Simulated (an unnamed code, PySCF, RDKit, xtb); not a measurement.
**Solving CHKSi, step by step**

Given the formula CHKSi and nothing else, which arrangement of the atoms is the most stable in the gas at 298.15 K, and what are its properties?

Plan: many cheap relaxations first (GFN2-xTB), then density-functional screening, relaxation at PBE0-D4/def2-TZVP, vibrations and a final energy. The numbers are computed, not measured.

7 further runs of the same task are left out: 7 set aside as unsound or not needed.

## (1) Candidates

All bonding patterns within simple valence rules are listed by program: one Lewis structure each, at most two rings and one unusual centre or charged pair. O–O, O–halogen and N–halogen bonds and N–N–N chains are not drawn. That gives 7 candidates.

```
label            SMILES     spin
 c055      [Si]=[CH][K]  triplet
 c157    [C+]#[SiH-][K]  singlet
 c314  [CH]1=[Si+][K-]1  singlet
 c479  [C+]1=[SiH][K-]1  singlet
 c554      [SiH]#[C][K]  singlet
 c755      [Si]=[CH][K]  singlet
 c863         C#[Si][K]  singlet
```

Candidates are built by distance geometry, with a force field where one applies, in up to four conformers (letters a to d). 16 starts with atoms placed at random are added, to find patterns that the rules miss.

## (2) Search with GFN2-xTB

All 24 starts are relaxed the same way. One of them, c566 (atoms placed at random), in full:

start.xyz

```xyz
4
c566
C     -0.507810     0.748700     0.352260
K      0.066870    -0.772000    -1.404760
Si     0.757910     0.210110     1.549240
H      0.905790     1.403800    -0.939660
```

Command:

```sh
xtb start.xyz --gfn 2 --opt
```

The program printed, cut to the lines that bear on the results:

```text
* xtb version 6.7.1
[...]
          :  # basis functions                  19          :
[...]
          :  # electrons                        10          :
[...]
          :  Hamiltonian                  GFN2-xTB          :
[...]
          :  net charge                          0          :
          :  unpaired electrons                  0          :
[...]
   *** convergence criteria satisfied after 23 iterations ***
[...]
   *** GEOMETRY OPTIMIZATION CONVERGED AFTER 19 ITERATIONS ***
[...]
   *** convergence criteria satisfied after 3 iterations ***
[...]
         ::                     SUMMARY                     ::
         :::::::::::::::::::::::::::::::::::::::::::::::::::::
         :: total energy              -4.443908346427 Eh    ::
         :: gradient norm              0.000898276372 Eh/a0 ::
         :: HOMO-LUMO gap              1.295192513477 eV    ::
         ::.................................................::
         :: SCC energy                -4.509649512043 Eh    ::
         :: -> isotropic ES            0.034590198978 Eh    ::
         :: -> anisotropic ES          0.011751068935 Eh    ::
         :: -> anisotropic XC         -0.005033387558 Eh    ::
         :: -> dispersion             -0.001852790061 Eh    ::
         :: repulsion energy           0.065741165616 Eh    ::
         :: add. restraining           0.000000000000 Eh    ::
         :: total charge              -0.000000000000 e     ::
         :::::::::::::::::::::::::::::::::::::::::::::::::::::
[...]
         5        2.0000           -0.2287582              -6.2248 (HOMO)
         6                         -0.1811608              -4.9296 (LUMO)
[...]
     #   Z          covCN         q      C6AA      α(0)
     1   6 C        2.549    -0.399    39.828    10.315
     2  19 K        1.549     0.318   160.033    40.083
     3  14 Si       1.699     0.115   198.840    29.976
     4   1 H        0.925    -0.034     3.724     3.018
[...]
     #   Z sym  total        # sym  WBO       # sym  WBO       # sym  WBO
 ---------------------------------------------------------------------------
     1   6 C    3.813 --     3 Si   2.377     4 H    0.941     2 K    0.495
     2  19 K    1.067 --     3 Si   0.554     1 C    0.495
     3  14 Si   2.971 --     1 C    2.377     2 K    0.554
     4   1 H    0.999 --     1 C    0.941
 ---------------------------------------------------------------------------
[...]
molecular dipole:
                 x           y           z       tot (Debye)
 q only:       -0.368      -1.644      -0.438
   full:       -0.457      -2.014      -0.704       5.545
molecular quadrupole (traceless):
[...]
          | TOTAL ENERGY               -4.443908346427 Eh   |
          | GRADIENT NORM               0.000898276372 Eh/α |
          | HOMO-LUMO GAP               1.295192513477 eV   |
           -------------------------------------------------
[...]
```

## (3) The minima found

23 of the 24 relaxations converged; 19 ended on a minimum already found. 4 distinct structures remain:

```
label             start     SMILES after     spin  energy (kcal/mol)           note
 c015  random and drawn  [CH]1[Si][K]1 ‡  singlet                0.0               
c863a             drawn        C#[Si][K]  singlet                5.4               
 c358  random and drawn  [C]1[SiH][K]1 ‡  singlet               21.6               
c055b             drawn  [CH]1[Si][K]1 ‡  triplet               39.3  bonds changed
```

‡ marks the bonded skeleton alone, with all bonds drawn single: no Lewis structure was assigned that passes a check against the bond lengths.

GFN2-xTB has no spin polarisation, so it can't rank spin states and is rough for open shells.

## (4) Single points on the low minima

A choice of the minima (the low ones first, few conformers of a pattern, up to a cap) and the lowest that fell apart get a single point at r2SCAN-D4/def2-SVP on the tight-binding geometry, and one at HF/STO-3G for comparison. The lowest singlets are also tried as triplets at the same geometry (label ending in t). The first, c015:

input.yaml

```yaml
crystal:
  periodic: [false, false, false]
  atoms:
    - {symbol: C, position_ang: [-0.628168, 0.518198, -0.337005]}
    - {symbol: K, position_ang: [2.018181, 0.235394, -0.161123]}
    - {symbol: Si, position_ang: [-0.682770, -0.952607, 0.530709]}
    - {symbol: H, position_ang: [-1.436483, 1.142315, -0.710971]}
basis:
  gaussian: {orbitals: def2-SVP}
hamiltonian: {xc: {name: r2SCAN}, dispersion: d4}
scf: {lower_state_search: off}
```

Command:

```sh
dft run input.yaml --threads 2 --pin off --max-ram 4350MiB --events-out events.jsonl --progress --plain --runs-dir runs
```

The program printed, cut to the lines that bear on the results:

```text
Warning: RAYON_NUM_THREADS=2 ignored (pool sized by the plan → 2); use --threads N
Functional definition: r2SCAN
  name "r2SCAN"
[...]
688 factors; their error is unknown
[...]
mean field -25245.54618251 eV, -927.7567101613 hartree, gradient 9.1e-6 eV, S^2 0.000000; 0 other end points of the search recorded, 0 dependent functions left out
reference -25245.54621306 eV, -927.7567112842 hartree; 20, 20 occupied and 41, 41 virtual orbitals, 688 factors
Total energy: -25245.56246508 eV, -927.7573085350 hartree
Checks for a lower state left out: stability, starts, cluster_reference, orbital_swaps, neighbouring_geometries, increment
```

Wall time 1.2 s (2 threads of Intel Xeon at 2.70GHz, shared host).

Relative energies in kcal/mol, each column from its lowest structure that stays in one piece:

```
 label           SMILES     spin  GFN2-xTB  HF/STO-3G  r2SCAN-D4/def2-SVP
  c015  [CH]1[Si][K]1 ‡  singlet       0.0        0.0                 0.0
 c863a        C#[Si][K]  singlet       5.4       31.4                14.9
 c055b  [CH]1[Si][K]1 ‡  triplet      39.3        7.6                42.8
  c358  [C]1[SiH][K]1 ‡  singlet      21.6       71.6                44.1
c863at        C#[Si][K]  triplet         –          –                52.1
 c358t  [C]1[SiH][K]1 ‡  triplet         –          –                93.0
```

‡ marks the bonded skeleton alone, with all bonds drawn single: no Lewis structure was assigned that passes a check against the bond lengths.

## (5) Refinement at PBE0-D4/def2-TZVP

3 candidates are relaxed at PBE0-D4/def2-TZVP (chosen among the lowest in one piece, with other spins of them). The first, c015:

Edit input.yaml of step 4 so:

```diff
@@ -8,4 +8,10 @@
 basis:
-  gaussian: {orbitals: def2-SVP}
-hamiltonian: {xc: {name: r2SCAN}, dispersion: d4}
-scf: {lower_state_search: off}
+  gaussian:
+    orbitals: def2-TZVP
+scf:
+  lower_state_search: off
+relax:
+  f_tol: 0.003
+hamiltonian:
+  xc: {name: PBE0}
+  dispersion: d4
```

Command:

```sh
dft run input.yaml --threads 2 --pin off --max-ram 4350MiB --events-out events.jsonl --progress --plain --runs-dir runs
```

The program printed, cut to the lines that bear on the results:

```text
Warning: RAYON_NUM_THREADS=2 ignored (pool sized by the plan → 2); use --threads N
[...]
Functional definition: PBE0
  name "PBE0"
[...]
846 factors; their error is unknown
[...]
mean field -25244.51298862 eV, -927.7187409863 hartree, gradient 4.2e-6 eV, S^2 0.000000; 0 other end points of the search recorded, 0 dependent functions left out
[...]
reference -25244.51302274 eV, -927.7187422401 hartree; 20, 20 occupied and 87, 87 virtual orbitals, 846 factors
relax step   1: F+E_penalty+E_count = -25244.58376638 eV  Δ(F+E_penalty+E_count) = +0.000e0 eV  max|allowed force component| = 1.838e0 eV/Å  Δτ_max = 0.0000 Å  (18 SCF iters, accepted)
[...]
relax step   3: F+E_penalty+E_count = -25244.85143975 eV  Δ(F+E_penalty+E_count) = -1.004e-1 eV  max|allowed force component| = 1.582e0 eV/Å  Δτ_max = 0.1942 Å  (20 SCF iters, accepted)
[...]
relax step   9: F+E_penalty+E_count = -25244.97505561 eV  Δ(F+E_penalty+E_count) = -1.806e-4 eV  max|allowed force component| = 8.935e-3 eV/Å  Δτ_max = 0.0136 Å  (22 SCF iters, accepted)
[...]
relax step  10: F+E_penalty+E_count = -25244.97505873 eV  Δ(F+E_penalty+E_count) = -3.125e-6 eV  max|allowed force component| = 1.909e-3 eV/Å  Δτ_max = 0.0005 Å  (23 SCF iters, accepted)
Total energy: -25244.97509826 eV, -927.7357232023 hartree
Atom 0 at    -0.818856     0.343985    -0.238819 Å, force    -0.000272     0.001341    -0.000822 eV/Å
Atom 1 at     1.933437     0.418995    -0.263163 Å, force     0.000154     0.000008    -0.000003 eV/Å
Atom 2 at    -0.773113    -1.068104     0.603706 Å, force     0.000140    -0.001909     0.001147 eV/Å
Atom 3 at    -1.070709     1.248424    -0.780114 Å, force    -0.000022     0.000560    -0.000323 eV/Å
Dipole moment:     1.872887     0.636538    -0.365765 e Å
Checks for a lower state left out: stability, starts, cluster_reference, orbital_swaps, neighbouring_geometries, increment
```

It took 15 s on 2 threads of Intel Xeon at 2.70GHz, shared host.

Energy change by step (eV): 0.0000, -0.1673, -0.2677, -0.3427, -0.3494, -0.3666, -0.3911, -0.3911, -0.3913, -0.3913.

After the run. Bond lengths: C1–K2 2.753 Å, C1–Si3 1.645 Å, K2–Si3 3.208 Å, C1–H4 1.084 Å. Angles: C1–K2–Si3 30.9°, K2–C1–Si3 90.0°, C1–Si3–K2 59.1°, K2–C1–H4 101.8°, Si3–C1–H4 168.2°.

## (6) Ranking at PBE0-D4/def2-TZVP

```
label     spin  r2SCAN-D4/def2-SVP (kcal/mol)  PBE0-D4/def2-TZVP, relaxed (kcal/mol)  time                  note
c863a  singlet                           14.9                                    0.0  26 s  same minimum as c015
 c015  singlet                            0.0                                    0.0  15 s                      
c055b  triplet                           42.8                                   48.1  94 s
```

c863a: Bond lengths: C1–K2 2.754 Å, C1–Si3 1.645 Å, K2–Si3 3.207 Å, C1–H4 1.084 Å. Angles: C1–K2–Si3 30.9°, K2–C1–Si3 90.0°, C1–Si3–K2 59.2°, K2–C1–H4 101.9°, Si3–C1–H4 168.2°.

c015: Bond lengths: C1–K2 2.753 Å, C1–Si3 1.645 Å, K2–Si3 3.208 Å, C1–H4 1.084 Å. Angles: C1–K2–Si3 30.9°, K2–C1–Si3 90.0°, C1–Si3–K2 59.1°, K2–C1–H4 101.8°, Si3–C1–H4 168.2°.

c055b: Bond lengths: C1–K2 2.706 Å, C1–Si3 1.789 Å, K2–Si3 3.150 Å, C1–H4 1.097 Å. Angles: C1–K2–Si3 34.5°, K2–C1–Si3 86.4°, C1–Si3–K2 59.0°, K2–C1–H4 145.1°, Si3–C1–H4 125.5°.

## (7) Vibrations and thermal terms

The lowest few in one piece go on as finalists. Harmonic vibrations at PBE0-D4/def2-TZVP test each finalist and give the zero-point energy and the thermal terms. The first, c015:

input.yaml

```yaml
crystal:
  periodic: [false, false, false]
  atoms:
    - {symbol: C, position_ang: [-0.818856, 0.343985, -0.238819]}
    - {symbol: K, position_ang: [1.933437, 0.418995, -0.263163]}
    - {symbol: Si, position_ang: [-0.773113, -1.068104, 0.603706]}
    - {symbol: H, position_ang: [-1.070709, 1.248424, -0.780114]}
basis:
  gaussian: {orbitals: def2-TZVP}
hamiltonian: {xc: {name: PBE0}, dispersion: d4}
scf: {lower_state_search: off}
phonons: {}
```

Command:

```sh
dft run input.yaml --threads 2 --pin off --max-ram 4350MiB --events-out events.jsonl --progress --plain --runs-dir runs
```

The program printed, cut to the lines that bear on the results:

```text
Warning: RAYON_NUM_THREADS=2 ignored (pool sized by the plan → 2); use --threads N
Functional definition: PBE0
  name "PBE0"
[...]
846 factors; their error is unknown
[...]
mean field -25244.90366222 eV, -927.7330979763 hartree, gradient 8.9e-6 eV, S^2 0.000000; 0 other end points of the search recorded, 0 dependent functions left out
[...]
reference -25244.90370174 eV, -927.7330994287 hartree; 20, 20 occupied and 87, 87 virtual orbitals, 846 factors
[...]
846 factors; their error is unknown
mean field -25244.90363398 eV, -927.7330969387 hartree, gradient 1.2e-6 eV, S^2 0.000000; 0 other end points of the search recorded, 0 dependent functions left out
[...]
reference -25244.90367347 eV, -927.7330983897 hartree; 20, 20 occupied and 87, 87 virtual orbitals, 846 factors
[...]
846 factors; their error is unknown
[...]
846 factors; their error is unknown
mean field -25244.90363005 eV, -927.7330967943 hartree, gradient 1.2e-6 eV, S^2 0.000000; 0 other end points of the search recorded, 0 dependent functions left out
[...]
reference -25244.90366959 eV, -927.7330982470 hartree; 20, 20 occupied and 87, 87 virtual orbitals, 846 factors
Total energy: -25244.97509833 eV, -927.7357232049 hartree
Atom 0 at    -0.818856     0.343985    -0.238819 Å, force    -0.000273     0.001349    -0.000826 eV/Å
Atom 1 at     1.933437     0.418995    -0.263163 Å, force     0.000145     0.000009    -0.000003 eV/Å
Atom 2 at    -0.773113    -1.068104     0.603706 Å, force     0.000141    -0.001899     0.001141 eV/Å
Atom 3 at    -1.070709     1.248424    -0.780114 Å, force    -0.000012     0.000541    -0.000311 eV/Å
Dipole moment:     1.872886     0.636538    -0.365765 e Å
Vibrations: 139.02 243.60 592.36 657.95 1130.09 3228.42 cm⁻¹, zero-point energy 0.371423 eV
Checks for a lower state left out: stability, starts, cluster_reference, orbital_swaps, neighbouring_geometries, increment
```

Wall time 34 s (2 threads of Intel Xeon at 2.70GHz, shared host).

## (8) Thermal terms of the finalists

At 298.15 K and 1 atm, ideal gas, rigid rotor and harmonic oscillator:

```
label           SMILES     spin  point group  lowest mode (cm⁻¹)  zero-point (kcal/mol)  G − E (kcal/mol)
 c015  [CH]1[Si][K]1 ‡  singlet           Cs                 139                    8.6              -8.9
c055b  [CH]1[Si][K]1 ‡  triplet           C1                 166                    7.6             -10.9
```

Chiral structures get −RT ln 2 for their mirror image.

‡ marks the bonded skeleton alone, with all bonds drawn single: no Lewis structure was assigned that passes a check against the bond lengths.

## (9) Last filter: a higher level

Each finalist gets a single point at CCSD(T)/def2-TZVPP.

c015, CCSD(T)/def2-TZVPP:

input.yaml

```yaml
crystal:
  periodic: [false, false, false]
  atoms:
    - symbol: C
      position_ang: [-0.818856, 0.343985, -0.238819]
    - symbol: K
      position_ang: [1.933437, 0.418995, -0.263163]
    - symbol: Si
      position_ang: [-0.773113, -1.068104, 0.603706]
    - symbol: H
      position_ang: [-1.070709, 1.248424, -0.780114]
basis:
  gaussian: {orbitals: def2-TZVPP}
correlation: {method: ccsd_t, frozen_orbitals: {Si: 5, C: 1, K: 5, H: 0}}
```

Command:

```sh
dft run input.yaml --threads 2 --pin off --max-ram 4350MiB --events-out events.jsonl --progress --plain --runs-dir runs
```

The program printed, cut to the lines that bear on the results:

```text
Warning: RAYON_NUM_THREADS=2 ignored (pool sized by the plan → 2); use --threads N
Functional definition: HF
  name "HF"
[...]
842 factors; integrals over basis functions are off by at most 8.8e-4 eV
[...]
mean field -25210.75264232 eV, -926.4780711435 hartree, gradient 2.1e-6 eV, S^2 0.000000; 0 other end points of the search recorded, 0 dependent functions left out; unrestricted orbitals would lower it
11 core orbitals not correlated: weight in the atoms' cores, before any rotation towards them, 1.000 or more for the frozen orbitals, at most 0.000 for the correlated occupied ones
reference -25210.75264232 eV, -926.4780711435 hartree; 9, 9 occupied and 100, 100 virtual orbitals, 842 factors
second order -12.11105634 eV of doubles, -0.00000000 eV of singles
cycle   1  -12.23748097 eV  change   -1.3e-1 eV  update   1.0e-1
[...]
cycle  12  -12.66590458 eV  change   -9.4e-6 eV  update   6.5e-6
perturbative correction -0.61310969 eV, -0.0225313655 hartree
Total energy: -25224.03165659 eV, -926.9660659169 hartree
```

It took 8.1 s on 2 threads of Intel Xeon at 2.70GHz, shared host.

## (10) c055b at CCSD(T)/def2-TZVPP

input.yaml

```yaml
crystal:
  periodic: [false, false, false]
  atoms:
    - {symbol: C, position_ang: [-3.017918, 0.090415, -2.571468]}
    - {symbol: K, position_ang: [-1.440700, -1.701222, -1.297121]}
    - {symbol: Si, position_ang: [-1.703423, 0.222275, -3.777681]}
    - {symbol: H, position_ang: [-3.852359, 0.793031, -2.460145]}
basis:
  gaussian:
    orbitals: def2-TZVPP
scf:
  omitted_lower_state_checks: [cluster_reference]
correlation:
  method: ccsd_t
  frozen_orbitals: {Si: 5, C: 1, K: 5, H: 0}
magnetization:
  spin_polarized: true
  initial_magnetization: 2
```

Command:

```sh
dft run input.yaml --threads 2 --pin off --max-ram 4350MiB --events-out events.jsonl --progress --plain --runs-dir runs
```

The program printed, cut to the lines that bear on the results:

```text
Warning: RAYON_NUM_THREADS=2 ignored (pool sized by the plan → 2); use --threads N
Functional definition: HF
  name "HF"
[...]
843 factors; integrals over basis functions are off by at most 7.7e-4 eV
[...]
mean field -25209.52158983 eV, -926.4328307988 hartree, gradient 2.8e-6 eV, S^2 2.325717; 13 other end points of the search recorded, 0 dependent functions left out
11 core orbitals not correlated: weight in the atoms' cores, before any rotation towards them, 1.000 or more for the frozen orbitals, at most 0.000 for the correlated occupied ones
reference -25209.52158983 eV, -926.4328307988 hartree; 10, 8 occupied and 99, 101 virtual orbitals, 843 factors
second order -10.29965394 eV of doubles, -0.00000000 eV of singles
cycle   1  -11.04754124 eV  change   -7.5e-1 eV  update   1.0e-1
[...]
cycle  24  -11.67223527 eV  change   -6.5e-6 eV  update   1.1e-5
perturbative correction -0.47735496 eV, -0.0175424713 hartree
Total energy: -25221.67118006 eV, -926.8793200045 hartree
Checks for a lower state left out: cluster_reference
```

It took 44 s on 2 threads of Intel Xeon at 2.70GHz, shared host; peak memory 1.1 GiB.

The reference is strongly spin-contaminated for c055b (⟨S²⟩ 2.33), so the correlated energies there are unreliable.

For c015 the log finds that unrestricted Hartree-Fock orbitals lie lower, a sign to watch the closed-shell reference there.

## (11) Free energies and the winner

Energies in kcal/mol from c015; G adds the thermal terms to the CCSD(T)/def2-TZVPP energy. The columns left of the relaxed level are at the tight-binding geometries.

```
label           SMILES     spin  HF/STO-3G  r2SCAN-D4/def2-SVP  PBE0-D4/def2-TZVP  HF/def2-TZVPP  MP2/def2-TZVPP  CCSD(T)/def2-TZVPP     G  share at equilibrium     T1
 c015  [CH]1[Si][K]1 ‡  singlet        0.0                 0.0                0.0            0.0             0.0                 0.0   0.0               100.0 %  0.014
c055b  [CH]1[Si][K]1 ‡  triplet        7.6                42.8               48.1           28.4            70.2                54.4  52.4               < 0.1 %  0.056
```

‡ marks the bonded skeleton alone, with all bonds drawn single: no Lewis structure was assigned that passes a check against the bond lengths.

Lowest found: c015, `[CH]1[Si][K]1` ‡, a singlet of point group Cs. Bond lengths: C1–K2 2.753 Å, C1–Si3 1.645 Å, K2–Si3 3.208 Å, C1–H4 1.084 Å. Angles: C1–K2–Si3 30.9°, K2–C1–Si3 90.0°, C1–Si3–K2 59.1°, K2–C1–H4 101.8°, Si3–C1–H4 168.2°.

```xyz
4

C    -0.8189    0.3440   -0.2388
K     1.9334    0.4190   -0.2632
Si   -0.7731   -1.0681    0.6037
H    -1.0707    1.2484   -0.7801
```

‡ marks the bonded skeleton alone, with all bonds drawn single: no Lewis structure was assigned that passes a check against the bond lengths.

## (12) Density, orbitals and dipole (PBE0/def2-TZVPD)

input.yaml

```yaml
crystal:
  periodic: [false, false, false]
  atoms:
    - {symbol: C, position_ang: [-0.818856, 0.343985, -0.238819]}
    - {symbol: K, position_ang: [1.933437, 0.418995, -0.263163]}
    - {symbol: Si, position_ang: [-0.773113, -1.068104, 0.603706]}
    - {symbol: H, position_ang: [-1.070709, 1.248424, -0.780114]}
basis:
  gaussian:
    orbitals: def2-TZVPD
total_charge: 0
hamiltonian:
  xc: pbe0
output: {forces: true, orbitals: {seedname: orbitals}}
```

Command:

```sh
dft run input.yaml --threads 2 --pin off --max-ram 4350MiB --events-out events.jsonl --progress --plain --runs-dir runs
```

The program printed, cut to the lines that bear on the results:

```text
Warning: RAYON_NUM_THREADS=2 ignored (pool sized by the plan → 2); use --threads N
Functional definition: PBE0
  name "PBE0"
[...]
896 factors; their error is unknown
[...]
mean field -25244.92761756 eV, -927.7339783187 hartree, gradient 1.3e-5 eV, S^2 0.000000; 0 other end points of the search recorded, 0 dependent functions left out
[...]
reference -25244.92766052 eV, -927.7339798975 hartree; 20, 20 occupied and 105, 105 virtual orbitals, 896 factors
Total energy: -25244.92766052 eV, -927.7339798975 hartree
Atom 0 at    -0.818856     0.343985    -0.238819 Å, force    -0.017398    -0.002345     0.001250 eV/Å
Atom 1 at     1.933437     0.418995    -0.263163 Å, force     0.012714     0.006336    -0.003684 eV/Å
Atom 2 at    -0.773113    -1.068104     0.603706 Å, force    -0.004190    -0.011922     0.007087 eV/Å
Atom 3 at    -1.070709     1.248424    -0.780114 Å, force     0.008874     0.007930    -0.004653 eV/Å
Dipole moment:     1.876319     0.629034    -0.361264 e Å
```

Wall time 2.6 s (2 threads of Intel Xeon at 2.70GHz, shared host).

(Continued in part 2 of 2.)
